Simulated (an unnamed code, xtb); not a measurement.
# SiH4SO2: a search for the lowest isomer

Task: start from the formula SiH4SO2, draw up candidate structures, narrow them down in stages, and characterise the one that lies lowest at 298.15 K.

Plan: many cheap relaxations first (GFN2-xTB), then density-functional screening, relaxation at PBE0-D3(BJ)/def2-SVP, vibrations and a final energy. The numbers are computed, not measured.

## (1) Candidates

A program enumerates the bonding patterns with one Lewis structure each (two rings at most, one unusual centre or charged pair), with their diastereomers. O–O, O–halogen and N–halogen bonds and N–N–N chains are not drawn. That gives 21 candidates.

c035 O[Si-](O)[SH2+]; c064 O/[SiH]=[SH]/O; c070 O=[S@H](O)=[SiH2]; c101 O[SH](O)#[SiH]; c136 O[Si-]([OH2+])S; c213 O[SiH2]OS; c432 O=[SH](=O)[SiH3]; c451 O[SiH-][OH+]S; c541 OS[OH+][SiH2-]; c583 O[SiH2]SO; c584 O=[SH]O[SiH3]; c590 O=[Si@H-](O)[SH2+]; c657 OS(O)=[SiH2]; c665 O[S@@H]1O[SiH2]1; c721 [OH2+][SiH-]OS; c732 O=[SH][SiH2]O; c738 O=[S@](O)[SiH3]; c800 OS[SiH-][OH2+]; c956 O[SiH](O)S; c973 O/[SiH]=[SH]\O; c997 OSO[SiH3].

Candidates are built by distance geometry, with a force field where one applies, in up to four conformers (letters a to d). 15 starts with atoms placed at random are added, to find patterns that the rules miss.

## (2) Cheap relaxation of all starts

All 48 starts are relaxed the same way. One of them, c587 (atoms placed at random), in full:

File start.xyz:

```xyz
8
c587
O     -1.109410    -1.607570    -0.030960
O     -0.971810     0.499030     0.588050
S     -1.230540    -0.163100    -1.374170
Si     1.747660    -0.460770     0.242920
H      0.427010     0.271140    -0.621780
H     -1.175510     1.535530    -1.046160
H      0.026630    -0.917300    -0.137840
H     -0.515470     1.442060     0.966160
```

Started as:

```console
$ xtb start.xyz --gfn 2 --opt
```

Output, cut to the lines that bear on the results:

```text
* xtb version 6.7.1
[...]
          :  # basis functions                  32          :
[...]
          :  # electrons                        26          :
[...]
          :  Hamiltonian                  GFN2-xTB          :
[...]
          :  net charge                          0          :
          :  unpaired electrons                  0          :
[...]
   *** convergence criteria satisfied after 28 iterations ***
[...]
   *** GEOMETRY OPTIMIZATION CONVERGED AFTER 40 ITERATIONS ***
[...]
   *** convergence criteria satisfied after 3 iterations ***
[...]
         ::                     SUMMARY                     ::
         :::::::::::::::::::::::::::::::::::::::::::::::::::::
         :: total energy             -15.117509106933 Eh    ::
         :: gradient norm              0.000659324125 Eh/a0 ::
         :: HOMO-LUMO gap              2.432594768905 eV    ::
         ::.................................................::
         :: SCC energy               -15.180614985134 Eh    ::
         :: -> isotropic ES            0.052744842784 Eh    ::
         :: -> anisotropic ES         -0.004473780965 Eh    ::
         :: -> anisotropic XC         -0.015116579488 Eh    ::
         :: -> dispersion             -0.005004828837 Eh    ::
         :: repulsion energy           0.063105878201 Eh    ::
         :: add. restraining           0.000000000000 Eh    ::
         :: total charge              -0.000000000000 e     ::
         :::::::::::::::::::::::::::::::::::::::::::::::::::::
[...]
        13        2.0000           -0.3309264              -9.0050 (HOMO)
        14                         -0.2415302              -6.5724 (LUMO)
[...]
          | TOTAL ENERGY              -15.117509106933 Eh   |
          | GRADIENT NORM               0.000659324125 Eh/α |
          | HOMO-LUMO GAP               2.432594768905 eV   |
           -------------------------------------------------
[...]
```

## (3) What the search left

48 of the 48 relaxations converged; 13 ended on a minimum already found. 35 distinct structures remain, the lowest 22 here:

| label | start | SMILES after | spin | energy (kcal/mol) | note |
| --- | --- | --- | --- | --- | --- |
| c956a | drawn | O[SiH](O)S | singlet | 0.0 |  |
| c721b | drawn | O=[SiH]O.S | singlet | 12.4 | fell apart |
| c451a | drawn | O=[SiH]O.S | singlet | 14.3 | fell apart |
| c451b | drawn | O=[SiH]O.S | singlet | 14.4 | fell apart |
| c590a | drawn | O=[SiH]O.S | singlet | 15.2 | fell apart |
| c213b | drawn | O[SiH2]OS | singlet | 26.7 |  |
| c213a | drawn | O[SiH2]OS | singlet | 27.4 |  |
| c284 | random and drawn | O[SiH2]OS | singlet | 28.1 |  |
| c337 | random | O.O=[SiH]S | singlet | 28.6 | loosely bound |
| c860 | random | O.O=[SiH]S | singlet | 31.5 | fell apart |
| c541c | drawn | O[SiH2]SO | singlet | 42.8 | bonds changed |
| c583c | drawn | O[SiH2]SO | singlet | 43.8 |  |
| c982 | random and drawn | [O][SiH2][SH][OH] ‡ | singlet | 48.4 |  |
| c035a | drawn | [OH][Si][OH].[SH2] ‡ | singlet | 48.5 | fell apart |
| c448 | random | [OH][Si][OH].[SH2] ‡ | singlet | 50.0 | fell apart |
| c791 | random and drawn | O=[SiH2].OS | singlet | 52.0 | fell apart |
| c584a | drawn | O=[SH]O[SiH3] | singlet | 53.2 |  |
| c665a | drawn | OSO[SiH3] | singlet | 56.9 | bonds changed |
| c997b | drawn | OSO[SiH3] | singlet | 58.0 |  |
| c136a | drawn | [OH2].[OH][Si][SH] ‡ | singlet | 63.0 | fell apart |
| c204 | random | [OH2].[O][Si].[SH2] ‡ | singlet | 66.6 | fell apart |
| c545 | random | O.O1[SiH2]S1 | singlet | 71.5 | fell apart |

‡ marks the bonded skeleton alone, with all bonds drawn single: no Lewis structure was assigned that passes a check against the bond lengths.

## (4) Screening with a density functional

A choice of the minima (the low ones first, two conformers of a pattern at most, up to a cap) and the lowest that fell apart get a single point at r2SCAN-D4/def2-SVP on the tight-binding geometry, and one at HF/STO-3G for comparison. The lowest singlets are also tried as triplets at the same geometry (label ending in t). The first, c956a:

File input.yaml:

```yaml
crystal:
  periodic: [false, false, false]
  atoms:
    - {symbol: O, position_ang: [1.383079, -0.775701, -0.800256]}
    - {symbol: O, position_ang: [0.241150, 1.310764, -1.911448]}
    - {symbol: S, position_ang: [2.660099, 1.876815, 0.007618]}
    - {symbol: Si, position_ang: [0.905477, 0.750606, -0.554556]}
    - {symbol: H, position_ang: [1.974477, -1.214320, -0.195764]}
    - {symbol: H, position_ang: [-0.120918, 0.914337, 0.450420]}
    - {symbol: H, position_ang: [0.566732, 1.050217, -2.769833]}
    - {symbol: H, position_ang: [2.101374, 3.067692, -0.114065]}
basis:
  gaussian: {orbitals: def2-SVP}
scf: {lower_state_search: off}
hamiltonian: {xc: {name: r2SCAN}, dispersion: d4}
```

Started as:

```console
$ dft run input.yaml --threads 2 --pin off --max-ram 4350MiB --events-out events.jsonl --progress --plain --runs-dir runs
```

Output, cut to the lines that bear on the results:

```text
Warning: RAYON_NUM_THREADS=2 ignored (pool sized by the plan → 2); use --threads N
Functional definition: r2SCAN
  name "r2SCAN"
[...]
919 factors; their error is unknown
[...]
mean field -22862.77881643 eV, -840.1916245559 hartree, gradient 2.4e-6 eV, S^2 0.000000; 0 other end points of the search recorded, 0 dependent functions left out
reference -22862.77882502 eV, -840.1916248715 hartree; 25, 25 occupied and 59, 59 virtual orbitals, 919 factors
Total energy: -22862.81859492 eV, -840.1930863882 hartree
Checks for a lower state left out: stability, starts, cluster_reference, orbital_swaps, neighbouring_geometries, increment
```

It took 1.4 s on 2 threads of Arm Neoverse V1, shared host.

Relative energies in kcal/mol, each column from its lowest structure that stays in one piece:

| label | SMILES | spin | GFN2-xTB | HF/STO-3G | r2SCAN-D4/def2-SVP |
| --- | --- | --- | --- | --- | --- |
| c956a | O[SiH](O)S | singlet | 0.0 | 0.0 | 0.0 |
| c337 | O.O=[SiH]S | singlet | 28.6 | 79.6 | 46.7 |
| c721b | O=[SiH]O.S | singlet | 12.4 | 86.7 | 51.2 |
| c213b | O[SiH2]OS | singlet | 26.7 | 30.8 | 53.3 |
| c213a | O[SiH2]OS | singlet | 27.4 | 32.7 | 53.5 |
| c213bt | O[SiH2]OS | triplet | – | – | 135.9 |
| c956at | O[SiH](O)S | triplet | – | – | 140.9 |
| c337t | O.O=[SiH]S | triplet | – | – | 170.7 |

## (5) Patterns that tight binding lost

Some ordinary bonding patterns rearranged or fell apart under GFN2-xTB. Their starts are relaxed at r2SCAN-D4/def2-SVP instead (label ending in r). The first, c665ar:

File input.yaml:

```yaml
crystal:
  periodic: [false, false, false]
  atoms:
    - {symbol: O, position_ang: [-2.328107, 0.536287, -0.791425]}
    - {symbol: O, position_ang: [-1.931756, -0.920559, 1.178885]}
    - {symbol: S, position_ang: [-1.220730, 0.266565, 0.326155]}
    - {symbol: Si, position_ang: [-1.775739, 0.235617, 2.318364]}
    - {symbol: H, position_ang: [-2.983941, -0.183223, -0.892780]}
    - {symbol: H, position_ang: [-0.129912, -0.403894, -0.193406]}
    - {symbol: H, position_ang: [-0.759853, -0.110308, 3.338070]}
    - {symbol: H, position_ang: [-3.153342, 0.848689, 2.668552]}
basis:
  gaussian:
    orbitals: def2-SVP
hamiltonian:
  xc: r2scan
  dispersion: d4
scf:
  lower_state_search: off
relax:
  f_tol: 0.01
```

Started as:

```console
$ dft run input.yaml --threads 2 --pin off --max-ram 4350MiB --events-out events.jsonl --progress --plain --runs-dir runs
```

Output, cut to the lines that bear on the results:

```text
Warning: RAYON_NUM_THREADS=2 ignored (pool sized by the plan → 2); use --threads N
[...]
Functional definition: r2SCAN
  name "r2SCAN"
[...]
919 factors; their error is unknown
[...]
mean field -22853.13192392 eV, -839.8371077948 hartree, gradient 4.5e-6 eV, S^2 0.000000; 0 other end points of the search recorded, 0 dependent functions left out
[...]
reference -22853.13193294 eV, -839.8371081262 hartree; 25, 25 occupied and 59, 59 virtual orbitals, 919 factors
[...]
Atom 4 at    -2.478124    -0.863232    -1.181369 Å, force     0.002455     0.009983    -0.000496 eV/Å
Atom 5 at    -0.396142    -0.078614     0.081323 Å, force     0.001812    -0.000148     0.000812 eV/Å
Atom 6 at    -1.035866    -0.833072     3.162047 Å, force    -0.000470    -0.000786     0.000412 eV/Å
Atom 7 at    -2.486067     1.095716     3.429402 Å, force    -0.000634     0.000068     0.000932 eV/Å
Dipole moment:     0.345423    -0.172580     0.028834 e Å
Checks for a lower state left out: stability, starts, cluster_reference, orbital_swaps, neighbouring_geometries, increment
```

Run time: 30 s. Hardware: 2 threads of Arm Neoverse V1, shared host.

Energies at r2SCAN-D4/def2-SVP after that relaxation, from the lowest structure of the screen (which was not relaxed at this level):

| label | SMILES | spin | energy (kcal/mol) |
| --- | --- | --- | --- |
| c665ar | O[S@@H]1O[SiH2]1 | singlet | 146.1 |
| c732ar | O=[SH][SiH2]O | singlet | 83.3 |

## (6) Third filter: density-functional geometries

3 candidates are relaxed at PBE0-D3(BJ)/def2-SVP (chosen among the lowest in one piece). The first, c956a:

File input.yaml:

```yaml
crystal:
  periodic: [false, false, false]
  atoms:
    - {symbol: O, position_ang: [1.383079, -0.775701, -0.800256]}
    - {symbol: O, position_ang: [0.241150, 1.310764, -1.911448]}
    - {symbol: S, position_ang: [2.660099, 1.876815, 0.007618]}
    - {symbol: Si, position_ang: [0.905477, 0.750606, -0.554556]}
    - {symbol: H, position_ang: [1.974477, -1.214320, -0.195764]}
    - {symbol: H, position_ang: [-0.120918, 0.914337, 0.450420]}
    - {symbol: H, position_ang: [0.566732, 1.050217, -2.769833]}
    - {symbol: H, position_ang: [2.101374, 3.067692, -0.114065]}
basis:
  gaussian: {orbitals: def2-SVP}
scf: {lower_state_search: off}
hamiltonian: {xc: pbe0, dispersion: d3bj}
relax: {f_tol: 0.003}
```

Started as:

```console
$ dft run input.yaml --threads 2 --pin off --max-ram 4350MiB --events-out events.jsonl --progress --plain --runs-dir runs
```

Output, cut to the lines that bear on the results:

```text
Warning: RAYON_NUM_THREADS=2 ignored (pool sized by the plan → 2); use --threads N
[...]
Functional definition: PBE0
  name "PBE0"
[...]
838 factors; integrals over basis functions are off by at most 3.3e-4 eV
[...]
mean field -22854.71111116 eV, -839.8951418554 hartree, gradient 2.3e-6 eV, S^2 0.000000; 0 other end points of the search recorded, 0 dependent functions left out
[...]
Atom 4 at     2.000803    -1.146131    -0.107715 Å, force    -0.000581     0.000604    -0.000752 eV/Å
Atom 5 at    -0.083428     1.024026     0.464119 Å, force     0.000788     0.000201     0.000359 eV/Å
Atom 6 at     0.625136     1.102557    -2.818959 Å, force     0.000010     0.000179     0.001047 eV/Å
Atom 7 at     2.059356     2.977627     0.179956 Å, force     0.001406    -0.001624    -0.001195 eV/Å
Dipole moment:     0.146181     0.001683     0.082845 e Å
Checks for a lower state left out: stability, starts, cluster_reference, orbital_swaps, neighbouring_geometries, increment
```

It took 17 s on 2 threads of Arm Neoverse V1, shared host.

Energy change by step (eV): 0.0000, -0.0681, -0.0836, -0.0838, -0.0900, -0.1158, -0.1174, -0.1175, -0.1176, -0.1176, -0.1176, -0.1176, -0.1177.

After the run. Bond lengths: O1–Si4 1.655 Å, O2–Si4 1.647 Å, S3–Si4 2.149 Å, O1–H5 0.962 Å, Si4–H6 1.482 Å, O2–H7 0.963 Å, S3–H8 1.351 Å. Angles: O1–Si4–O2 108.2°, O1–Si4–S3 105.4°, O2–Si4–S3 114.1°, O1–Si4–H6 114.6°, O2–Si4–H6 104.7°, S3–Si4–H6 110.1°, Si4–O1–H5 117.4°, Si4–O2–H7 116.5°, Si4–S3–H8 94.1°.

## (7) Ranking at PBE0-D3(BJ)/def2-SVP

| label | spin | r2SCAN-D4/def2-SVP (kcal/mol) | PBE0-D3(BJ)/def2-SVP, relaxed (kcal/mol) | time | note |
| --- | --- | --- | --- | --- | --- |
| c956a | singlet | 0.0 | 0.0 | 17 s |  |
| c337 | singlet | 46.7 | 44.7 | 17 s | rearranged to [O][SiH]([OH2])[SH] ‡ |
| c213b | singlet | 53.3 | 52.1 | 14 s |  |

‡ marks the bonded skeleton alone, with all bonds drawn single: no Lewis structure was assigned that passes a check against the bond lengths.

c956a: Bond lengths: O1–Si4 1.655 Å, O2–Si4 1.647 Å, S3–Si4 2.149 Å, O1–H5 0.962 Å, Si4–H6 1.482 Å, O2–H7 0.963 Å, S3–H8 1.351 Å. Angles: O1–Si4–O2 108.2°, O1–Si4–S3 105.4°, O2–Si4–S3 114.1°, O1–Si4–H6 114.6°, O2–Si4–H6 104.7°, S3–Si4–H6 110.1°, Si4–O1–H5 117.4°, Si4–O2–H7 116.5°, Si4–S3–H8 94.1°.

c337: Bond lengths: O1–Si4 1.995 Å, O2–Si4 1.544 Å, S3–Si4 2.150 Å, S3–H5 1.352 Å, O1–H6 0.979 Å, O1–H7 0.971 Å, Si4–H8 1.485 Å. Angles: O1–Si4–O2 95.8°, O1–Si4–S3 97.7°, O2–Si4–S3 121.4°, O1–Si4–H8 97.6°, O2–Si4–H8 127.6°, S3–Si4–H8 106.6°, Si4–O1–H6 92.9°, Si4–O1–H7 108.7°, Si4–S3–H5 91.6°, H6–O1–H7 106.9°.

c213b: Bond lengths: O2–S3 1.679 Å, O1–Si4 1.650 Å, O2–Si4 1.689 Å, O1–H5 0.962 Å, Si4–H6 1.485 Å, Si4–H7 1.491 Å, S3–H8 1.358 Å. Angles: S3–O2–Si4 115.0°, O1–Si4–O2 107.6°, O2–S3–H8 97.7°, O1–Si4–H6 106.5°, O1–Si4–H7 112.4°, O2–Si4–H6 110.2°, O2–Si4–H7 108.1°, Si4–O1–H5 117.3°, H6–Si4–H7 112.0°.

## (8) Harmonic analysis of the finalists

The lowest few in one piece go on as finalists. Harmonic vibrations at PBE0-D3(BJ)/def2-SVP test each finalist and give the zero-point energy and the thermal terms. The first, c956a:

File input.yaml:

```yaml
crystal:
  periodic: [false, false, false]
  atoms:
    - {symbol: O, position_ang: [1.372225, -0.812589, -0.754543]}
    - {symbol: O, position_ang: [0.127287, 1.198990, -2.000736]}
    - {symbol: S, position_ang: [2.708451, 1.868634, -0.237278]}
    - {symbol: Si, position_ang: [0.901640, 0.767297, -0.612728]}
    - {symbol: H, position_ang: [2.000803, -1.146131, -0.107715]}
    - {symbol: H, position_ang: [-0.083428, 1.024026, 0.464119]}
    - {symbol: H, position_ang: [0.625136, 1.102557, -2.818959]}
    - {symbol: H, position_ang: [2.059356, 2.977627, 0.179956]}
basis:
  gaussian: {orbitals: def2-SVP}
hamiltonian: {xc: pbe0, dispersion: d3bj}
scf: {lower_state_search: "off"}
phonons: {}
```

Started as:

```console
$ dft run input.yaml --threads 2 --pin off --max-ram 4350MiB --events-out events.jsonl --progress --plain --runs-dir runs
```

Output, cut to the lines that bear on the results:

```text
Warning: RAYON_NUM_THREADS=2 ignored (pool sized by the plan → 2); use --threads N
Functional definition: PBE0
  name "PBE0"
[...]
842 factors; integrals over basis functions are off by at most 3.2e-4 eV
[...]
mean field -22854.82875005 eV, -839.8994650051 hartree, gradient 2.5e-6 eV, S^2 0.000000; 0 other end points of the search recorded, 0 dependent functions left out
[...]
Atom 6 at     0.625136     1.102557    -2.818959 Å, force     0.000039     0.000172     0.001000 eV/Å
Atom 7 at     2.059356     2.977627     0.179956 Å, force     0.001391    -0.001627    -0.001200 eV/Å
Dipole moment:     0.146181     0.001685     0.082846 e Å
Vibrations: 141.05 200.02 221.78 258.13 316.26 356.10 508.41 701.25 777.01 799.01 822.83 870.83 910.89 982.51 2291.12 2717.58 3923.10 3935.45 cm⁻¹, zero-point energy 1.285302 eV
Checks for a lower state left out: stability, starts, cluster_reference, orbital_swaps, neighbouring_geometries, increment
```

It took 50 s on 2 threads of Arm Neoverse V1, shared host.

## (9) Zero-point energy and free-energy terms

At 298.15 K and 1 atm, ideal gas, rigid rotor and harmonic oscillator:

| label | SMILES | spin | point group | lowest mode (cm⁻¹) | zero-point (kcal/mol) | G − E (kcal/mol) |
| --- | --- | --- | --- | --- | --- | --- |
| c956a | O[SiH](O)S | singlet | C1 | 141 | 29.6 | 10.4 |
| c337 | [O][SiH]([OH2])[SH] ‡ | singlet | C1 | 122 | 30.0 | 10.8 |
| c213b | O[SiH2]OS | singlet | C1 | 85 | 28.3 | 8.9 |

Chiral structures get −RT ln 2 for their mirror image.

‡ marks the bonded skeleton alone, with all bonds drawn single: no Lewis structure was assigned that passes a check against the bond lengths.

## (10) Energies at the top level

Each finalist gets a single point at CCSD(T)/def2-TZVP.

c956a, CCSD(T)/def2-TZVP:

File input.yaml:

```yaml
crystal:
  periodic: [false, false, false]
  atoms:
    - symbol: O
      position_ang: [1.372225, -0.812589, -0.754543]
    - symbol: O
      position_ang: [0.127287, 1.198990, -2.000736]
    - symbol: S
      position_ang: [2.708451, 1.868634, -0.237278]
    - symbol: Si
      position_ang: [0.901640, 0.767297, -0.612728]
    - symbol: H
      position_ang: [2.000803, -1.146131, -0.107715]
    - symbol: H
      position_ang: [-0.083428, 1.024026, 0.464119]
    - symbol: H
      position_ang: [0.625136, 1.102557, -2.818959]
    - symbol: H
      position_ang: [2.059356, 2.977627, 0.179956]
basis:
  gaussian:
    orbitals: def2-TZVP
correlation:
  method: ccsd_t
  frozen_orbitals: {S: 5, H: 0, Si: 5, O: 1}
```

Started as:

```console
$ dft run input.yaml --threads 2 --pin off --max-ram 4350MiB --events-out events.jsonl --progress --plain --runs-dir runs
```

Output, cut to the lines that bear on the results:

```text
Warning: RAYON_NUM_THREADS=2 ignored (pool sized by the plan → 2); use --threads N
Functional definition: HF
  name "HF"
[...]
1045 factors; integrals over basis functions are off by at most 1.3e-3 eV
[...]
mean field -22823.59706523 eV, -838.7517217576 hartree, gradient 2.0e-6 eV, S^2 0.000000; 0 other end points of the search recorded, 0 dependent functions left out
12 core orbitals not correlated: weight in the atoms' cores, before any rotation towards them, 1.000 or more for the frozen orbitals, at most 0.000 for the correlated occupied ones
reference -22823.59706523 eV, -838.7517217576 hartree; 13, 13 occupied and 135, 135 virtual orbitals, 1045 factors
second order -20.77632035 eV of doubles, -0.00000000 eV of singles
cycle   1  -21.10185892 eV  change   -3.3e-1 eV  update   9.5e-2
[...]
cycle   9  -21.67467654 eV  change   -1.3e-5 eV  update   1.5e-5
perturbative correction -0.80385252 eV, -0.0295410352 hartree
Total energy: -22846.07559429 eV, -839.5777924641 hartree
```

Run time: 32 s. Hardware: 2 threads of Arm Neoverse V1, shared host; peak memory 1.2 GiB.

## (11) c337 at CCSD(T)/def2-TZVP

File input.yaml:

```yaml
crystal:
  periodic: [false, false, false]
  atoms:
    - {symbol: O, position_ang: [1.044254, 0.110429, -1.422255]}
    - {symbol: O, position_ang: [0.555975, 0.255497, 1.172712]}
    - {symbol: S, position_ang: [-1.727753, 1.407682, -0.807109]}
    - {symbol: Si, position_ang: [-0.367878, -0.061730, -0.023412]}
    - {symbol: H, position_ang: [-1.255168, 2.351490, 0.038137]}
    - {symbol: H, position_ang: [1.732463, 0.350940, -0.768764]}
    - {symbol: H, position_ang: [0.864526, 0.906009, -1.949703]}
    - {symbol: H, position_ang: [-0.893479, -1.388006, -0.435496]}
basis:
  gaussian:
    orbitals: def2-TZVP
total_charge: 0
correlation:
  method: ccsd_t
  frozen_orbitals: {S: 5, H: 0, Si: 5, O: 1}
```

Started as:

```console
$ dft run input.yaml --threads 2 --pin off --max-ram 4350MiB --events-out events.jsonl --progress --plain --runs-dir runs
```

Output, cut to the lines that bear on the results:

```text
Warning: RAYON_NUM_THREADS=2 ignored (pool sized by the plan → 2); use --threads N
Functional definition: HF
  name "HF"
[...]
1045 factors; integrals over basis functions are off by at most 1.2e-3 eV
[...]
mean field -22821.12515381 eV, -838.6608806884 hartree, gradient 3.1e-6 eV, S^2 0.000000; 0 other end points of the search recorded, 0 dependent functions left out
12 core orbitals not correlated: weight in the atoms' cores, before any rotation towards them, 1.000 or more for the frozen orbitals, at most 0.000 for the correlated occupied ones
reference -22821.12515381 eV, -838.6608806884 hartree; 13, 13 occupied and 135, 135 virtual orbitals, 1045 factors
second order -21.22912865 eV of doubles, -0.00000000 eV of singles
cycle   1  -21.32438858 eV  change   -9.5e-2 eV  update   1.2e-1
[...]
cycle  10  -21.99584726 eV  change   -1.5e-5 eV  update   1.8e-5
perturbative correction -0.88824708 eV, -0.0326424781 hartree
Total energy: -22844.00924815 eV, -839.5018556440 hartree
```

It took 33 s on 2 threads of Arm Neoverse V1, shared host; peak memory 1.2 GiB.

(Part 1 of 2 ends here.)
